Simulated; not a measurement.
**Br2ClHSi: rigid scan of one bond length in Python**

How does the energy of Br2ClHSi change as one bond is stretched? Aim: a rigid scan of one bond length, for Br2ClHSi, run from a script. SMILES: Cl[SiH](Br)Br.

Program: the Python package of the program. Level of theory: MP2/def2-SVP. These are calculated values, not measurements.

## Step 1: The structure

Bond lengths: Cl1–Si2 2.053 Å, Si2–Br3 2.199 Å, Si2–Br4 2.146 Å, Si2–H5 1.488 Å. Angles: Cl1–Si2–Br3 109.5°, Cl1–Si2–Br4 111.4°, Cl1–Si2–H5 107.3°, Br3–Si2–Br4 107.7°, Br3–Si2–H5 109.7°, Br4–Si2–H5 111.2°.

No structure file is read: the coordinates are typed or built in the script.

## Step 2: The code

Contents of scan.py:

```python
"""Stretching a bond of Br2ClHSi, the rest held rigid."""

import dft as az
import numpy as np

molecule = (
    az.Crystal.molecule()
    .atom("Cl", [0.4674, 0.6097, 1.8782])
    .atom("Si", [-0.0083, -0.1402, 0.0268])
    .atom("Br", [1.5132, 0.4855, -1.4324])
    .atom("Br", [-1.9058, 0.5952, -0.6533])
    .atom("H", [-0.0165, -1.6238, 0.1394])
)

symbols = [site.symbol for site in molecule.cartesian_sites]
start = np.array([site.position_ang for site in molecule.cartesian_sites])
axis = (start[2] - start[1]) / np.linalg.norm(start[2] - start[1])
moving = [2]
lengths, energies = [1.935, 2.023, 2.111, 2.199, 2.287, 2.375, 2.463, 2.595], []
for length in lengths:
    xyz = start.copy()
    xyz[moving] += (length - np.linalg.norm(start[2] - start[1])) * axis
    point = az.Crystal.molecule()
    for symbol, xyz in zip(symbols, xyz):
        point = point.atom(symbol, xyz.tolist())
    base = point.calculation().basis(gaussian="def2-SVP").correlation("mp2")
    report = base.run().report
    energies.append(report["free_energy_ev"])
    print(f"r = {length:6.3f} A  E = {energies[-1]:.5f} eV  <S^2> = {abs(report['mean_field']['state']['spin_squared']):.3f}")

# quartic fit about the minimum
fit = np.polynomial.Polynomial.fit(lengths, np.array(energies) - min(energies), 4).convert()
roots = [r.real for r in fit.deriv().roots() if abs(r.imag) < 1e-9 and fit.deriv(2)(r.real) > 0]
r_e = min(roots, key=lambda r: abs(r - lengths[int(np.argmin(energies))]))
print(f"minimum of the fit at {r_e:.4f} A, force constant {fit.deriv(2)(r_e):.2f} eV/A^2")
```

## Step 3: The input behind the calls

The package turns the script's settings into the engine's input (first run):

```yaml
crystal:
  periodic: [false, false, false]
  atoms:
    - { symbol: Cl, position_ang: [0.4674, 0.6097, 1.8782] }
    - { symbol: Si, position_ang: [-0.0083, -0.1402, 0.0268] }
    - { symbol: Br, position_ang: [1.3305194762243726, 0.41037466071218526, -1.257199592314561] }
    - { symbol: Br, position_ang: [-1.9058, 0.5952, -0.6533] }
    - { symbol: H, position_ang: [-0.0165, -1.6238, 0.1394] }
basis:
  gaussian:
    orbitals: def2-SVP
correlation:
  method: mp2
```

## Step 4: The run

Command:

```bash
> python scan.py
```

Output:

```text
r =  1.935 A  E = -160377.75039 eV  <S^2> = 0.000
r =  2.023 A  E = -160378.32100 eV  <S^2> = 0.000
r =  2.111 A  E = -160378.61324 eV  <S^2> = 0.000
r =  2.199 A  E = -160378.70933 eV  <S^2> = 0.000
r =  2.287 A  E = -160378.66868 eV  <S^2> = 0.000
r =  2.375 A  E = -160378.53446 eV  <S^2> = 0.000
r =  2.463 A  E = -160378.33798 eV  <S^2> = 0.000
r =  2.595 A  E = -160377.97461 eV  <S^2> = 0.000
minimum of the fit at 2.2107 A, force constant 16.84 eV/A^2
```

Wall time 20 s (1 thread of Arm Neoverse V2, shared host); peak memory 0.31 GiB.

## Step 5: Inputs of later runs

The engine's inputs for some of the other runs:

Run 2, against run 1:

```diff
@@ -6 +6 @@
-    - { symbol: Br, position_ang: [1.3305194762243726, 0.41037466071218526, -1.257199592314561] }
+    - { symbol: Br, position_ang: [1.3914063567968507, 0.4354137150494836, -1.31559337222344] }
```

Run 3, against run 1:

```diff
@@ -6 +6 @@
-    - { symbol: Br, position_ang: [1.3305194762243726, 0.41037466071218526, -1.257199592314561] }
+    - { symbol: Br, position_ang: [1.4522932373693287, 0.46045276938678203, -1.3739871521323195] }
```

Run 4, against run 1:

```diff
@@ -6 +6 @@
-    - { symbol: Br, position_ang: [1.3305194762243726, 0.41037466071218526, -1.257199592314561] }
+    - { symbol: Br, position_ang: [1.5131801179418063, 0.48549182372408023, -1.4323809320411984] }
```

Lines on the test bed's own set-up are left out of the output.

## Step 6: The runs side by side

One row for each of the 8 runs:

```
run  distance (Å)  energy from run 4 (eV)  iterations in all  CPU time (s)
  1          1.94                  0.9589                 12           2.5
  2          2.02                  0.3883                 12           2.5
  3          2.11                  0.0961                 12           2.4
  4          2.20                  0.0000                 12           2.4
  5          2.29                  0.0406                 12           2.4
  6          2.38                  0.1749                 12           2.5
  7          2.46                  0.3713                 12           2.5
  8          2.60                  0.7347                 12           2.5
```

## Step 7: Outcome

| quantity | value |
| --- | --- |
| bond length at the fit's minimum | 2.2107 Å |
| runs compared | 8 |
| range of energy | 0.959 eV |
| lowest point, distance (Å) | 2.20 |

The lowest point, at 2.20, lies inside the range. The ends stand 0.959 and 0.735 eV above it. Notes:
- The rest of the molecule is held rigid at a force-field or estimated start geometry, and the basis set is modest; single-reference methods fail as a bond breaks.
- The orbitals are restricted, so S² is zero by construction.
